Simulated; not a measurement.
Working through a short molecular-dynamics run of CH4BFSi, SMILES FB1C[SiH2]1

Program: an electronic-structure code, Python API.

The script reads `ch4bfsi.xyz`:
```text
8

F    -1.57790    1.07550    1.59690
B    -0.65830    0.52330    0.69660
C     0.75120    0.48110    0.04010
Si   -0.02600   -0.87350   -0.67470
H     0.98600    1.32010   -0.65060
H     1.57700    0.20990    0.77380
H    -0.88730   -0.63700   -1.86690
H    -0.07250   -2.15650    0.02890
```

The cells in order, each with its output:

In [1]:
```python
import warnings

import dft as az
import numpy as np
```

In [2]:
```python
warnings.simplefilter("ignore", az.DeckWarning)
```

In [3]:
```python
mol = az.Crystal.molecule_from_extxyz("ch4bfsi.xyz")

job = (
    mol.calculation()
    .basis(gaussian="6-31G*")  # atom-centred Gaussian functions
    .functional("blyp", dispersion="d3bj")
    .md("nve", timestep=1.0, steps=20, temperature=300, initial_velocities="maxwell_boltzmann", seed=90)
)
frames = []
done = job.session().plan().execute(on_event=lambda e: frames.append(e["data"]) if e["event"] == "md_step" else None)
print("t (fs)   E_pot (eV)      E_kin (eV)   T (K)   d(0-1) (A)")
for f in frames[::1]:
    xyz = np.array(f["positions_ang"])
    print(f"{f['time_fs']:6.2f} {f['lagrangian_ev']:14.5f} {f['e_kin_ev']:10.5f} {f['temperature_k']:8.1f} {np.linalg.norm(xyz[0] - xyz[1]):9.4f}")
kept = np.array([f["conserved_ev"] for f in frames])
print(f"conserved energy moves by at most {1000 * np.ptp(kept):.3f} meV")
```
```text
t (fs)   E_pot (eV)      E_kin (eV)   T (K)   d(0-1) (A)
  0.00   -12369.44772    0.23267    300.0    1.4004
  1.00   -12369.42103    0.20884    269.3    1.3967
  2.00   -12369.44031    0.22991    296.4    1.3908
  3.00   -12369.53351    0.32263    416.0    1.3828
  4.00   -12369.69201    0.47788    616.2    1.3730
  5.00   -12369.86568    0.64748    834.8    1.3617
  6.00   -12369.99600    0.77733   1002.3    1.3496
  7.00   -12370.07851    0.86362   1113.5    1.3371
  8.00   -12370.16530    0.95169   1227.1    1.3252
  9.00   -12370.27268    1.05546   1360.9    1.3143
 10.00   -12370.34944    1.13009   1457.1    1.3054
 11.00   -12370.36196    1.14484   1476.1    1.2988
 12.00   -12370.33924    1.12562   1451.4    1.2950
 13.00   -12370.33267    1.12069   1445.0    1.2942
 14.00   -12370.36734    1.15409   1488.1    1.2964
 15.00   -12370.42334    1.20651   1555.7    1.3014
 16.00   -12370.44681    1.22676   1581.8    1.3086
 17.00   -12370.39371    1.17501   1515.0    1.3175
 18.00   -12370.28945    1.07659   1388.1    1.3274
 19.00   -12370.21860    1.00766   1299.3    1.3376
 20.00   -12370.20795    0.99191   1279.0    1.3471
conserved energy moves by at most 9.649 meV
```

Reading the output:
- Total energies depend on the basis set; only differences at equal settings carry meaning.
- The trajectory is only some femtoseconds long, so its temperature is not equilibrated; where the script doesn't relax first, it starts from a rough generated geometry.
- The temperature counts the internal degrees of freedom alone.
- With hydrogen a step over 0.5 fs is long.
- Wall time of the script: 24 s on 1 thread of INTEL(R) XEON(R) PLATINUM 8581C CPU @ 2.30GHz (Emerald Rapids), with other jobs on the host, peak memory 0.2 GiB.
